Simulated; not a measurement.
# Ga2O3: further runs on a relaxed guess, part 3 of 3

This session takes a relaxed cell of Ga2O3 and sets out to compute bands, density of states and charges, tighten the relaxation, compute its phonons and get its elastic tensor.

DFT PBE, scalar-relativistic, plane waves, PAW. The steps go on from the part before.

## 6. Zone-centre modes

Contents of input.yaml:

```yaml
crystal:
  lattice:
    - [1.5933125471, 0.9198994446, 6.0454645976]
    - [-1.5933125471, 0.9198994446, 6.0454645976]
    - [0.0, -1.8397988392, 6.0454646053]
  atoms:
    - { symbol: Ga, position: [0.2178274251, 0.2178274251, 0.2178274251] }
    - { symbol: Ga, position: [0.7177787025, 0.7177787025, 0.7177787025] }
    - { symbol: O, position: [0.3818975864, 0.3818975864, 0.3818975864] }
    - { symbol: O, position: [0.6035227975, 0.6035227975, 0.6035227975] }
    - { symbol: O, position: [0.8291524885, 0.8291524885, 0.8291524885] }
basis:
  ecutwfc: 420
kpoints:
  mp_grid: { grid: [12, 12, 12] }
hamiltonian:
  xc: pbe
scf:
  occupations: { method: fixed }
output:
  eigenvalues: true
phonons:
  method: dfpt
  dielectric: true
  rigid_motions: translations
  eigenvectors: true
```

On the command line:

```
$ dft run input.yaml --threads 1 --pin off --max-ram 3072MiB --backend cpu --events-out ev --progress --plain --runs-dir out
```

Standard output:

```text
Warning: RAYON_NUM_THREADS=1 ignored (pool sized by the plan → 1); use --threads N
Engine: dft, x86_64-unknown-linux-gnu
Pseudopotentials: kind: paw
Pseudopotential: Ga, paw, valence charge 13, recommended cutoff 420 eV (normal), Ga.paw
Pseudopotential: O, paw, valence charge 6, recommended cutoff 420 eV (normal), O.paw
Functional definition: PBE
  parameter kappa = 0.804
  parameter beta = 0.06672455060314922
  exchange = pbe_x(kappa = kappa, mu = beta*pi^2/3)
  correlation = pbe_c(beta = beta)
Crystal: 5 atoms, lattice volume = 53.165 Å³
Basis set: ecut = 420 eV, 1035 PW (Γ), exchange–correlation on 90×90×90 points (8 copies of the dense FFT grid, shifted against one another)
Bands: 27, of which v1, the nominal top of the filled ones, is band 22 counted from 1 (21 counted from 0)
Symmetry: 6 space group operations
k-points: 476 of 1728 (irreducible under 2 space group operations, time reversal used)
Non-local potential: Ga, projectors of the file, l = 0: 2, l = 1: 2, l = 2: 3, l = 3: 1
Non-local potential: O, projectors of the file, l = 0: 2, l = 1: 2, l = 2: 1
PAW form: soft (Blöchl's): semilocal exchange-correlation on the pseudo side does not see the compensation charge
PAW one-centre angular grid: Ga, 590 points (default); XC on 64 Gauss nodes
PAW one-centre angular grid: O, 110 points (default); XC on 64 Gauss nodes
Initial density: superposition of atomic densities (neutral atoms: chi_scale 0, normalization atom), corrected by the library's trained network
Initial wavefunctions: pseudopotential atomic-orbital guess
Functional: x = pbe(κ = 0.804, μ = 0.2195149727645171), c = pbe(β = 0.06672455060314922)
SCF iter   1: F=—  HF=-9269.662851 eV  |F-HF|=—  |Δ(HF+E_count)|=         —  Δρ=1.81e-3  dr2=1.88e-3  ethr=1.77e-3  ⟨swp⟩=4.6  Hψ=43418  notcnv=0  defer=1331
preconditioner: auto → none  [insulator: Δε(μ)=1.738 eV  Ē_g=17.341 eV  n_scr=16 (ndim 8)  ℏωp=33.8 eV  f_vac=0.029  ε∞_Penn≈4.8]
SCF iter   2: F=—  HF=-9269.663715 eV  |F-HF|=—  |Δ(HF+E_count)|=   8.65e-4  Δρ=1.89e-3  dr2=1.58e-3  ethr=4.27e-6  ⟨swp⟩=2.0  Hψ=28085  notcnv=0  defer=1428
SCF iter   3: F=—  HF=-9269.663449 eV  |F-HF|=—  |Δ(HF+E_count)|=   2.67e-4  Δρ=5.51e-4  dr2=7.67e-5  ethr=3.59e-6  ⟨swp⟩=2.0  Hψ=16906  notcnv=0  defer=1428
SCF iter   4: F=—  HF=-9269.663584 eV  |F-HF|=—  |Δ(HF+E_count)|=   1.35e-4  Δρ=2.53e-4  dr2=1.85e-5  ethr=1.74e-7  ⟨swp⟩=2.0  Hψ=18754  notcnv=0  defer=1046
SCF iter   5: F=—  HF=-9269.663605 eV  |F-HF|=—  |Δ(HF+E_count)|=   2.18e-5  Δρ=9.06e-5  dr2=2.99e-6  ethr=4.21e-8  ⟨swp⟩=2.0  Hψ=18689  notcnv=0  defer=476
SCF iter   6: F=—  HF=-9269.663571 eV  |F-HF|=—  |Δ(HF+E_count)|=   3.45e-5  Δρ=2.58e-5  dr2=1.23e-7  ethr=6.79e-9  ⟨swp⟩=2.0  Hψ=16660  notcnv=0  defer=476
SCF iter   7: F=—  HF=-9269.663571 eV  |F-HF|=—  |Δ(HF+E_count)|=   1.95e-7  Δρ=9.70e-6  dr2=2.03e-8  ethr=2.80e-10  ⟨swp⟩=2.1  Hψ=19858  notcnv=0  defer=476
SCF iter   8: F=—  HF=-9269.663571 eV  |F-HF|=—  |Δ(HF+E_count)|=   1.92e-8  Δρ=2.29e-6  dr2=1.34e-9  ethr=4.60e-11  ⟨swp⟩=2.5  Hψ=21918  notcnv=0  defer=476
SCF iter   9: F=-9269.663571 eV  HF=-9269.663571 eV  |F-HF|=1.22e-10  |Δ(HF+E_count)|=  5.51e-10  Δρ=6.37e-7  dr2=8.12e-11  ethr=1.00e-12  ⟨swp⟩=9.1  Hψ=82105  notcnv=0
SCF 1 converged in 9 iterations: F = -9269.663571 eV  dr2 = 8.12e-11
NSCF: frozen V_eff on 5 k-points
DFPT response loops at Γ: preconditioner auto → Resta (q_TF=auto, 2.644 Å⁻¹)  ε∞=5.9 (no band partly filled); β = 1.00, the filter's whole step (`scf.mixing.beta` (0.50) is not read by the response loops at its default; to damp them type it under 1.00, their step now; it binds the ground state too); Broyden in place of MSR1
the response loops of the zone centre start from zero, take more passes and end by a threshold: the memory limit or budget leaves too little room for the subspace of the ground state's own states beside the solves, or none could be made (phonons.method)
```

Run time: 28 min. Hardware: 1 thread of Intel Xeon 6975P-C (Granite Rapids), shared host.

Time ran out before the run ended; nothing from it is used below.

## 7. Strained cells: the elastic tensor

input.yaml, as its differences from that of step 6:

```diff
@@ -20,7 +20,8 @@
 output:
+  forces: true
+  stress: true
   eigenvalues: true
-phonons:
-  method: dfpt
-  dielectric: true
-  rigid_motions: translations
-  eigenvectors: true
+  polarization: {}
+elastic:
+  mode: relaxed_ion
+  stencil: two_point
```

On the command line:

```
$ dft run input.yaml --threads 1 --pin off --max-ram 3072MiB --backend cpu --events-out ev --progress --plain --runs-dir out
```

Standard output:

```text
Warning: RAYON_NUM_THREADS=1 ignored (pool sized by the plan → 1); use --threads N
[... 9 set-up lines as earlier in the session ...]
Crystal: 5 atoms, lattice volume = 53.165 Å³
Basis set: ecut = 420 eV, 1035 PW (Γ), exchange–correlation on 90×90×90 points (8 copies of the dense FFT grid, shifted against one another)
Bands: 27, of which v1, the nominal top of the filled ones, is band 22 counted from 1 (21 counted from 0)
[... 2 set-up lines as earlier in the session ...]
k-points: 189 of 1728 (time reversal used)
[... 8 set-up lines as earlier in the session ...]
SCF iter   1: F=—  HF=-9269.662848 eV  |F-HF|=—  |Δ(HF+E_count)|=         —  Δρ=1.81e-3  dr2=1.88e-3  ethr=1.77e-3  ⟨swp⟩=4.5  Hψ=17284  notcnv=0  defer=530
preconditioner: auto → none  [insulator: Δε(μ)=1.738 eV  Ē_g=17.341 eV  n_scr=16 (ndim 8)  ℏωp=33.8 eV  f_vac=0.029  ε∞_Penn≈4.8]
SCF iter   2: F=—  HF=-9269.663710 eV  |F-HF|=—  |Δ(HF+E_count)|=   8.61e-4  Δρ=1.89e-3  dr2=1.58e-3  ethr=4.27e-6  ⟨swp⟩=2.0  Hψ=11152  notcnv=0  defer=567
SCF iter   3: F=—  HF=-9269.663441 eV  |F-HF|=—  |Δ(HF+E_count)|=   2.68e-4  Δρ=5.51e-4  dr2=7.67e-5  ethr=3.60e-6  ⟨swp⟩=2.0  Hψ=6715  notcnv=0  defer=567
SCF iter   4: F=—  HF=-9269.663583 eV  |F-HF|=—  |Δ(HF+E_count)|=   1.41e-4  Δρ=2.53e-4  dr2=1.87e-5  ethr=1.74e-7  ⟨swp⟩=2.0  Hψ=7423  notcnv=0  defer=410
SCF iter   5: F=—  HF=-9269.663603 eV  |F-HF|=—  |Δ(HF+E_count)|=   1.97e-5  Δρ=9.08e-5  dr2=2.99e-6  ethr=4.24e-8  ⟨swp⟩=2.0  Hψ=7334  notcnv=0  defer=189
SCF iter   6: F=—  HF=-9269.663571 eV  |F-HF|=—  |Δ(HF+E_count)|=   3.17e-5  Δρ=2.58e-5  dr2=1.23e-7  ethr=6.80e-9  ⟨swp⟩=2.0  Hψ=6615  notcnv=0  defer=189
SCF iter   7: F=—  HF=-9269.663571 eV  |F-HF|=—  |Δ(HF+E_count)|=   1.97e-7  Δρ=9.67e-6  dr2=2.02e-8  ethr=2.79e-10  ⟨swp⟩=2.1  Hψ=8110  notcnv=0  defer=189
SCF iter   8: F=—  HF=-9269.663571 eV  |F-HF|=—  |Δ(HF+E_count)|=   1.91e-8  Δρ=2.30e-6  dr2=1.35e-9  ethr=4.59e-11  ⟨swp⟩=2.5  Hψ=8716  notcnv=0  defer=189
SCF iter   9: F=—  HF=-9269.663571 eV  |F-HF|=—  |Δ(HF+E_count)|=  5.55e-10  Δρ=6.37e-7  dr2=8.07e-11  ethr=3.07e-12  ⟨swp⟩=2.0  Hψ=9072  notcnv=0  defer=189
SCF iter  10: F=—  HF=-9269.663571 eV  |F-HF|=—  |Δ(HF+E_count)|=  1.40e-10  Δρ=1.30e-7  dr2=3.89e-12  ethr=1.83e-13 (applied; sched 1.00e-12)  ⟨swp⟩=2.0  Hψ=8992  notcnv=0  defer=189
SCF iter  11: F=—  HF=-9269.663571 eV  |F-HF|=—  |Δ(HF+E_count)|=  1.46e-11  Δρ=3.97e-8  dr2=4.25e-13  ethr=8.85e-15 (applied; sched 1.00e-12)  ⟨swp⟩=2.0  Hψ=9050  notcnv=0  defer=189
SCF iter  12: F=-9269.663571 eV  HF=-9269.663571 eV  |F-HF|=0.00e0  |Δ(HF+E_count)|=    0.00e0  Δρ=1.32e-8  dr2=3.76e-14  ethr=1.00e-12  ⟨swp⟩=9.1  Hψ=23578  notcnv=0
SCF 1 converged in 12 iterations: F = -9269.663571 eV  dr2 = 3.76e-14
relax step   1: F+E_penalty+E_count = -9269.66357108 eV  Δ(F+E_penalty+E_count) = +0.000e0 eV  max|allowed force component| = 8.403e-4 eV/Å  Δτ_max = 0.0000 Å  (12 SCF iters, accepted)
[... 2 set-up lines as earlier in the session ...]
iter 1 solved again at ethr=8.51e-8 eV; its pass at ethr=3.10e-3 eV (dr2=3.75e-5 eV) is discarded
SCF iter   1: F=—  HF=-9269.663606 eV  |F-HF|=—  |Δ(HF+E_count)|=         —  Δρ=2.13e-4  dr2=1.18e-5  ethr=8.51e-8  ⟨swp⟩=3.0  Hψ=30687  notcnv=0  defer=567
preconditioner: auto → none  [insulator: Δε(μ)=1.735 eV  Ē_g=17.344 eV  n_scr=16 (ndim 8)  ℏωp=33.8 eV  f_vac=0.028  ε∞_Penn≈4.8]
SCF iter   2: F=—  HF=-9269.663608 eV  |F-HF|=—  |Δ(HF+E_count)|=   1.54e-6  Δρ=8.30e-5  dr2=1.93e-6  ethr=2.69e-8  ⟨swp⟩=2.0  Hψ=7761  notcnv=0  defer=220
SCF iter   3: F=—  HF=-9269.663571 eV  |F-HF|=—  |Δ(HF+E_count)|=   3.61e-5  Δρ=6.45e-5  dr2=2.00e-6  ethr=4.38e-9  ⟨swp⟩=2.0  Hψ=8858  notcnv=0  defer=193
SCF iter   4: F=—  HF=-9269.663571 eV  |F-HF|=—  |Δ(HF+E_count)|=   3.88e-7  Δρ=1.49e-5  dr2=2.99e-8  ethr=4.38e-9  ⟨swp⟩=2.0  Hψ=6152  notcnv=0  defer=193
SCF iter   5: F=—  HF=-9269.663571 eV  |F-HF|=—  |Δ(HF+E_count)|=   4.12e-8  Δρ=3.85e-6  dr2=3.43e-9  ethr=6.79e-11  ⟨swp⟩=2.0  Hψ=8662  notcnv=0  defer=193
SCF iter   6: F=—  HF=-9269.663571 eV  |F-HF|=—  |Δ(HF+E_count)|=   8.45e-9  Δρ=2.93e-6  dr2=4.59e-9  ethr=7.79e-12  ⟨swp⟩=2.0  Hψ=9072  notcnv=0  defer=193
SCF iter   7: F=—  HF=-9269.663571 eV  |F-HF|=—  |Δ(HF+E_count)|=  8.95e-10  Δρ=5.62e-7  dr2=9.06e-11  ethr=7.79e-12  ⟨swp⟩=2.0  Hψ=7719  notcnv=0  defer=193
SCF iter   8: F=—  HF=-9269.663571 eV  |F-HF|=—  |Δ(HF+E_count)|=  6.00e-11  Δρ=1.80e-7  dr2=1.23e-11  ethr=2.06e-13 (applied; sched 1.00e-12)  ⟨swp⟩=2.0  Hψ=8118  notcnv=0  defer=193
SCF iter   9: F=—  HF=-9269.663571 eV  |F-HF|=—  |Δ(HF+E_count)|=  1.82e-12  Δρ=3.45e-8  dr2=3.29e-13  ethr=2.79e-14 (applied; sched 1.00e-12)  ⟨swp⟩=2.0  Hψ=8501  notcnv=0  defer=193
SCF iter  10: F=-9269.663571 eV  HF=-9269.663571 eV  |F-HF|=1.82e-12  |Δ(HF+E_count)|=    0.00e0  Δρ=1.25e-8  dr2=4.39e-14  ethr=1.00e-12  ⟨swp⟩=4.0  Hψ=17952  notcnv=0
SCF 2 converged in 10 iterations: F = -9269.663571 eV  dr2 = 4.39e-14
relax step   2: F+E_penalty+E_count = -9269.66357112 eV  Δ(F+E_penalty+E_count) = -3.992e-8 eV  max|allowed force component| = 8.942e-4 eV/Å  Δτ_max = 0.0000 Å  (10 SCF iters, accepted)
[... 1 set-up line as earlier in the session ...]
iter 1 solved again at ethr=1.30e-9 eV; its pass at ethr=3.10e-3 eV (dr2=5.71e-7 eV) is discarded
SCF iter   1: F=—  HF=-9269.663565 eV  |F-HF|=—  |Δ(HF+E_count)|=         —  Δρ=5.57e-5  dr2=5.76e-7  ethr=1.30e-9  ⟨swp⟩=1.0  Hψ=17769  notcnv=0  defer=189
preconditioner: auto → none  [insulator: Δε(μ)=1.734 eV  Ē_g=17.343 eV  n_scr=16 (ndim 8)  ℏωp=33.8 eV  f_vac=0.028  ε∞_Penn≈4.8]
SCF iter   2: F=—  HF=-9269.663571 eV  |F-HF|=—  |Δ(HF+E_count)|=   6.59e-6  Δρ=2.44e-5  dr2=1.35e-7  ethr=1.30e-9  ⟨swp⟩=2.0  Hψ=8494  notcnv=0  defer=189
SCF iter   3: F=—  HF=-9269.663571 eV  |F-HF|=—  |Δ(HF+E_count)|=   1.54e-8  Δρ=1.75e-5  dr2=1.41e-7  ethr=3.07e-10  ⟨swp⟩=2.0  Hψ=8856  notcnv=0  defer=189
SCF iter   4: F=—  HF=-9269.663571 eV  |F-HF|=—  |Δ(HF+E_count)|=   2.50e-8  Δρ=3.96e-6  dr2=2.66e-9  ethr=3.07e-10  ⟨swp⟩=2.0  Hψ=6181  notcnv=0  defer=189
SCF iter   5: F=—  HF=-9269.663571 eV  |F-HF|=—  |Δ(HF+E_count)|=   3.11e-9  Δρ=1.85e-6  dr2=1.46e-9  ethr=6.04e-12  ⟨swp⟩=2.0  Hψ=9072  notcnv=0  defer=189
SCF iter   6: F=—  HF=-9269.663571 eV  |F-HF|=—  |Δ(HF+E_count)|=  8.00e-11  Δρ=6.05e-7  dr2=1.59e-10  ethr=3.32e-12  ⟨swp⟩=2.0  Hψ=8276  notcnv=0  defer=189
SCF iter   7: F=—  HF=-9269.663571 eV  |F-HF|=—  |Δ(HF+E_count)|=  1.27e-11  Δρ=1.58e-7  dr2=4.88e-12  ethr=3.62e-13 (applied; sched 1.00e-12)  ⟨swp⟩=2.0  Hψ=6297  notcnv=0  defer=189
SCF iter   8: F=—  HF=-9269.663571 eV  |F-HF|=—  |Δ(HF+E_count)|=  3.64e-12  Δρ=6.03e-8  dr2=1.39e-12  ethr=1.11e-14 (applied; sched 1.00e-12)  ⟨swp⟩=2.0  Hψ=9072  notcnv=0  defer=189
SCF iter   9: F=-9269.663571 eV  HF=-9269.663571 eV  |F-HF|=0.00e0  |Δ(HF+E_count)|=  1.82e-12  Δρ=9.71e-9  dr2=2.47e-14  ethr=1.00e-12  ⟨swp⟩=3.0  Hψ=21266  notcnv=0
SCF 3 converged in 9 iterations: F = -9269.663571 eV  dr2 = 2.47e-14
relax step   3: F+E_penalty+E_count = -9269.66357133 eV  Δ(F+E_penalty+E_count) = -2.131e-7 eV  max|allowed force component| = 5.807e-4 eV/Å  Δτ_max = 0.0002 Å  (9 SCF iters, accepted)
[... from here on, the SCF cycles and remarks between the steps are left out ...]
relax step   4: F+E_penalty+E_count = -9269.66357129 eV  Δ(F+E_penalty+E_count) = +3.755e-8 eV  max|allowed force component| = 1.395e-3 eV/Å  Δτ_max = 0.0001 Å  (9 SCF iters, rejected (line search))
relax step   5: F+E_penalty+E_count = -9269.66357136 eV  Δ(F+E_penalty+E_count) = -2.728e-8 eV  max|allowed force component| = 1.289e-4 eV/Å  Δτ_max = 0.0001 Å  (8 SCF iters, accepted)
relax step   6: F+E_penalty+E_count = -9269.66357136 eV  Δ(F+E_penalty+E_count) = -2.174e-9 eV  max|allowed force component| = 3.417e-6 eV/Å  Δτ_max = 0.0000 Å  (9 SCF iters, accepted)
relax step   1: F+E_penalty+E_count = -9269.66336102 eV  Δ(F+E_penalty+E_count) = +0.000e0 eV  max|allowed force component| = 4.094e-2 eV/Å  Δτ_max = 0.0000 Å  (13 SCF iters, accepted)
relax step   2: F+E_penalty+E_count = -9269.66339479 eV  Δ(F+E_penalty+E_count) = -3.378e-5 eV  max|allowed force component| = 2.225e-2 eV/Å  Δτ_max = 0.0017 Å  (10 SCF iters, accepted)
relax step   3: F+E_penalty+E_count = -9269.66340484 eV  Δ(F+E_penalty+E_count) = -1.005e-5 eV  max|allowed force component| = 1.213e-2 eV/Å  Δτ_max = 0.0014 Å  (10 SCF iters, accepted)
relax step   4: F+E_penalty+E_count = -9269.66340867 eV  Δ(F+E_penalty+E_count) = -3.828e-6 eV  max|allowed force component| = 1.149e-3 eV/Å  Δτ_max = 0.0008 Å  (9 SCF iters, accepted)
relax step   5: F+E_penalty+E_count = -9269.66340873 eV  Δ(F+E_penalty+E_count) = -5.817e-8 eV  max|allowed force component| = 4.451e-5 eV/Å  Δτ_max = 0.0001 Å  (8 SCF iters, accepted)
relax step   1: F+E_penalty+E_count = -9269.66331194 eV  Δ(F+E_penalty+E_count) = +0.000e0 eV  max|allowed force component| = 4.018e-2 eV/Å  Δτ_max = 0.0000 Å  (13 SCF iters, accepted)
relax step   2: F+E_penalty+E_count = -9269.66334522 eV  Δ(F+E_penalty+E_count) = -3.327e-5 eV  max|allowed force component| = 2.177e-2 eV/Å  Δτ_max = 0.0017 Å  (10 SCF iters, accepted)
relax step   3: F+E_penalty+E_count = -9269.66335707 eV  Δ(F+E_penalty+E_count) = -1.186e-5 eV  max|allowed force component| = 7.635e-3 eV/Å  Δτ_max = 0.0005 Å  (9 SCF iters, accepted)
relax step   4: F+E_penalty+E_count = -9269.66335858 eV  Δ(F+E_penalty+E_count) = -1.502e-6 eV  max|allowed force component| = 2.953e-3 eV/Å  Δτ_max = 0.0008 Å  (10 SCF iters, accepted)
relax step   5: F+E_penalty+E_count = -9269.66335892 eV  Δ(F+E_penalty+E_count) = -3.454e-7 eV  max|allowed force component| = 7.494e-5 eV/Å  Δτ_max = 0.0002 Å  (9 SCF iters, accepted)
relax step   6: F+E_penalty+E_count = -9269.66335892 eV  Δ(F+E_penalty+E_count) = -1.030e-9 eV  max|allowed force component| = 4.914e-5 eV/Å  Δτ_max = 0.0000 Å  (8 SCF iters, accepted)
relax step   1: F+E_penalty+E_count = -9269.66340988 eV  Δ(F+E_penalty+E_count) = +0.000e0 eV  max|allowed force component| = 9.702e-3 eV/Å  Δτ_max = 0.0000 Å  (13 SCF iters, accepted)
relax step   2: F+E_penalty+E_count = -9269.66341422 eV  Δ(F+E_penalty+E_count) = -4.332e-6 eV  max|allowed force component| = 4.379e-3 eV/Å  Δτ_max = 0.0003 Å  (10 SCF iters, accepted)
relax step   3: F+E_penalty+E_count = -9269.66341511 eV  Δ(F+E_penalty+E_count) = -8.949e-7 eV  max|allowed force component| = 2.062e-3 eV/Å  Δτ_max = 0.0002 Å  (9 SCF iters, accepted)
relax step   4: F+E_penalty+E_count = -9269.66341616 eV  Δ(F+E_penalty+E_count) = -1.049e-6 eV  max|allowed force component| = 1.397e-3 eV/Å  Δτ_max = 0.0004 Å  (10 SCF iters, accepted)
relax step   5: F+E_penalty+E_count = -9269.66341636 eV  Δ(F+E_penalty+E_count) = -2.004e-7 eV  max|allowed force component| = 7.034e-4 eV/Å  Δτ_max = 0.0004 Å  (9 SCF iters, accepted)
relax step   6: F+E_penalty+E_count = -9269.66341640 eV  Δ(F+E_penalty+E_count) = -3.803e-8 eV  max|allowed force component| = 1.807e-5 eV/Å  Δτ_max = 0.0001 Å  (8 SCF iters, accepted)
relax step   1: F+E_penalty+E_count = -9269.66333411 eV  Δ(F+E_penalty+E_count) = +0.000e0 eV  max|allowed force component| = 9.153e-3 eV/Å  Δτ_max = 0.0000 Å  (13 SCF iters, accepted)
relax step   2: F+E_penalty+E_count = -9269.66333816 eV  Δ(F+E_penalty+E_count) = -4.051e-6 eV  max|allowed force component| = 4.383e-3 eV/Å  Δτ_max = 0.0003 Å  (10 SCF iters, accepted)
relax step   3: F+E_penalty+E_count = -9269.66333905 eV  Δ(F+E_penalty+E_count) = -8.883e-7 eV  max|allowed force component| = 2.153e-3 eV/Å  Δτ_max = 0.0002 Å  (9 SCF iters, accepted)
SCF iter   1: F=—  HF=-9269.663370 eV  |F-HF|=—  |Δ(HF+E_count)|=         —  Δρ=1.25e-4  dr2=3.05e-6  ethr=6.55e-8  ⟨swp⟩=4.0  Hψ=15342  notcnv=0  defer=522
SCF iter   2: F=—  HF=-9269.663340 eV  |F-HF|=—  |Δ(HF+E_count)|=   2.99e-5  Δρ=5.61e-5  dr2=7.89e-7  ethr=6.93e-9  ⟨swp⟩=2.0  Hψ=8489  notcnv=0  defer=189
SCF iter   3: F=—  HF=-9269.663340 eV  |F-HF|=—  |Δ(HF+E_count)|=   8.60e-8  Δρ=4.21e-5  dr2=8.62e-7  ethr=1.79e-9  ⟨swp⟩=2.0  Hψ=8862  notcnv=0  defer=189
SCF iter   4: F=—  HF=-9269.663340 eV  |F-HF|=—  |Δ(HF+E_count)|=   1.59e-7  Δρ=8.91e-6  dr2=1.43e-8  ethr=1.79e-9  ⟨swp⟩=2.0  Hψ=6186  notcnv=0  defer=189
SCF iter   5: F=—  HF=-9269.663340 eV  |F-HF|=—  |Δ(HF+E_count)|=   1.67e-8  Δρ=3.41e-6  dr2=4.87e-9  ethr=3.24e-11  ⟨swp⟩=2.0  Hψ=9054  notcnv=0  defer=189
SCF iter   6: F=—  HF=-9269.663340 eV  |F-HF|=—  |Δ(HF+E_count)|=  2.46e-10  Δρ=1.52e-6  dr2=1.09e-9  ethr=1.11e-11  ⟨swp⟩=2.0  Hψ=8851  notcnv=0  defer=189
SCF iter   7: F=—  HF=-9269.663340 eV  |F-HF|=—  |Δ(HF+E_count)|=  9.64e-11  Δρ=3.59e-7  dr2=2.66e-11  ethr=2.48e-12  ⟨swp⟩=2.0  Hψ=6302  notcnv=0  defer=189
SCF iter   8: F=—  HF=-9269.663340 eV  |F-HF|=—  |Δ(HF+E_count)|=  2.55e-11  Δρ=1.47e-7  dr2=8.90e-12  ethr=6.05e-14 (applied; sched 1.00e-12)  ⟨swp⟩=2.0  Hψ=9061  notcnv=0  defer=189
SCF iter   9: F=—  HF=-9269.663340 eV  |F-HF|=—  |Δ(HF+E_count)|=    0.00e0  Δρ=3.02e-8  dr2=2.25e-13  ethr=2.02e-14 (applied; sched 1.00e-12)  ⟨swp⟩=2.0  Hψ=8550  notcnv=0  defer=189
SCF iter  10: F=-9269.663340 eV  HF=-9269.663340 eV  |F-HF|=0.00e0  |Δ(HF+E_count)|=    0.00e0  Δρ=1.07e-8  dr2=2.50e-14  ethr=1.00e-12  ⟨swp⟩=4.0  Hψ=17806  notcnv=0
SCF 31 converged in 10 iterations: F = -9269.663340 eV  dr2 = 2.50e-14
relax step   4: F+E_penalty+E_count = -9269.66334031 eV  Δ(F+E_penalty+E_count) = -1.264e-6 eV  max|allowed force component| = 1.573e-3 eV/Å  Δτ_max = 0.0004 Å  (10 SCF iters, accepted)
SCF iter   1: F=—  HF=-9269.663369 eV  |F-HF|=—  |Δ(HF+E_count)|=         —  Δρ=1.01e-4  dr2=1.77e-6  ethr=5.54e-8  ⟨swp⟩=4.0  Hψ=14177  notcnv=0  defer=450
Step cancelled. What follows is not a result of the run: it is the report of the last solve that finished, which converged after 10 SCF iterations.
Free energy (F): -9269.663340 eV
Harris-Foulkes:  -9269.663340 eV  (|F-HF|=0.00e0)
Internal energy: -9269.663340 eV  (E = F + TS)
E sigma→0 (E₀):  -9269.663340 eV
Fermi energy:    8.090765 eV
--- Per-component energies (eV) ---
  E_band       = -52.026388
  E_kinetic    = 757.220887
  E_local      = -4477.184650  (includes V_loc(G=0)·N_el)
  E_nonlocal   = 1010.480546
  E_hartree    = 2007.102044
  E_xc         = -355.195439
  E_vxc        = -393.769106  (∫ρ·V_xc dr)
  E_paw        = -4471.655784  (= ΣΔE_a)
  E_vpaw       = -962.985083  (= ΣTr[D̂ρ^β])
  E_aug_tail   = 0.006922  (compensation charges beyond the density's cutoff)
  E_ewald      = -3740.437867
  E_smearing   = -0.000000  (= −TS)
  E_closure    = -0.000000  (closes the sum)
  Σ components = -9269.663340   (vs F -9269.663340, Δ=0.00e0)
--- Forces (eV/Å), atoms counted from 1 ---
  atom   1  Ga    -0.00000000    -0.00000000    -0.00135524
  atom   2  Ga     0.00000000     0.00000000     0.00157286
  atom   3  O      0.00000000    -0.00000000    -0.00106904
  atom   4  O      0.00000000     0.00000000     0.00008328
  atom   5  O     -0.00000000     0.00000000     0.00076761
  max |Σ_I F_I| component: 5.36e-7 eV/Å
End of that report.
Error: SIGTERM received: cancelled by the caller after 1 completed SCF iterations
```

Wall time 17 min (1 thread of Intel Xeon 6975P-C (Granite Rapids), shared host).

The run hit its time limit, so its numbers aren't used.

## 8. Summary of results

The summary covers parts 1 to 3.

| quantity | value |
| --- | --- |
| gap | 1.73 eV, direct on the path |
| Bader charges | Ga +1.84 to +1.91, O -1.27 to -1.24 e |

What this shows: It has a gap of 1.73 eV, with the valence top at Γ and the conduction bottom at Γ on the path. Of the projected weight, the top eV of the valence band is O 2p (96 %), and the lowest eV of the conduction band Ga 4s (49 %) and O 2s (30 %). Bader charges of up to 1.9 e point to polar bonding.
